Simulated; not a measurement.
# Nb6PtAu: the cost of one run

Program: an electronic-structure code. Level of theory: DFT PBE, scalar-relativistic, plane waves, PAW. These are calculated values, not measurements.

## Step 1: The system as given

It takes space group Pm-3 (No. 200, cubic). The conventional cell has a = 5.217 Å, b = 5.217 Å, c = 5.217 Å, α = 90.00°, β = 90.00°, γ = 90.00°. Nb (site symmetry mm2) is surrounded by 2 Nb at 2.57 to 2.65 Å and 2 Pt at 2.91 Å and 2 Au at 2.93 Å. Pt (site symmetry m-3) is surrounded by 12 Nb at 2.91 Å. Au (site symmetry m-3) has 12 Nb at 2.93 Å in its first shell of neighbours.

Coordinates:

```
CELL_PARAMETERS angstrom
5.21713 0.00000 0.00000
0.00000 5.21713 0.00000
0.00000 0.00000 5.21713
ATOMIC_POSITIONS crystal
Nb 0.00000 0.50000 0.75394
Nb 0.50000 0.24606 0.00000
Nb 0.75394 0.00000 0.50000
Nb 0.00000 0.50000 0.24606
Nb 0.50000 0.75394 0.00000
Nb 0.24606 0.00000 0.50000
Pt 0.00000 0.00000 0.00000
Au 0.50000 0.50000 0.50000
```

This is candidate A: structure listed in a database for this formula (Pm-3, No. 200).

(A quick probe on a coarse mesh, which set the mesh and smearing, is not shown.)

## Step 3: Full relaxation (candidate A)

Contents of input.yaml:

```yaml
crystal:
  lattice:
    - [5.21713433, 0.0, 0.0]
    - [0.0, 5.21713433, 0.0]
    - [0.0, 0.0, 5.21713433]
  atoms:
    - { symbol: Nb, position: [0.0, 0.5, 0.75394344] }
    - { symbol: Nb, position: [0.5, 0.24605656, 0.0] }
    - { symbol: Nb, position: [0.75394344, 0.0, 0.5] }
    - { symbol: Nb, position: [0.0, 0.5, 0.24605656] }
    - { symbol: Nb, position: [0.5, 0.75394344, 0.0] }
    - { symbol: Nb, position: [0.24605656, 0.0, 0.5] }
    - { symbol: Pt, position: [0.0, 0.0, 0.0] }
    - { symbol: Au, position: [0.5, 0.5, 0.5] }
basis:
  ecutwfc: 420
kpoints:
  mp_grid: { grid: [8, 8, 8] }
hamiltonian:
  xc: pbe
scf:
  occupations: { method: gaussian, width: 0.1 }
output:
  forces: true
  stress: true
  eigenvalues: true
relax:
  adjacent_minimum: "off"
  f_tol: 0.01
  max_steps: 80
  cell: { stress_tol: 0.05 }
```

The run is started by

```console
$ dft run input.yaml --threads 1 --pin off --max-ram 2560MiB --backend cpu --events-out ev --progress --plain --runs-dir out
```

**Question.** How long does this run take on 1 thread of AMD EPYC 9R45 (Zen 5), shared host, and how much memory does it need?

About 41 s, with a peak of 0.7 GiB.
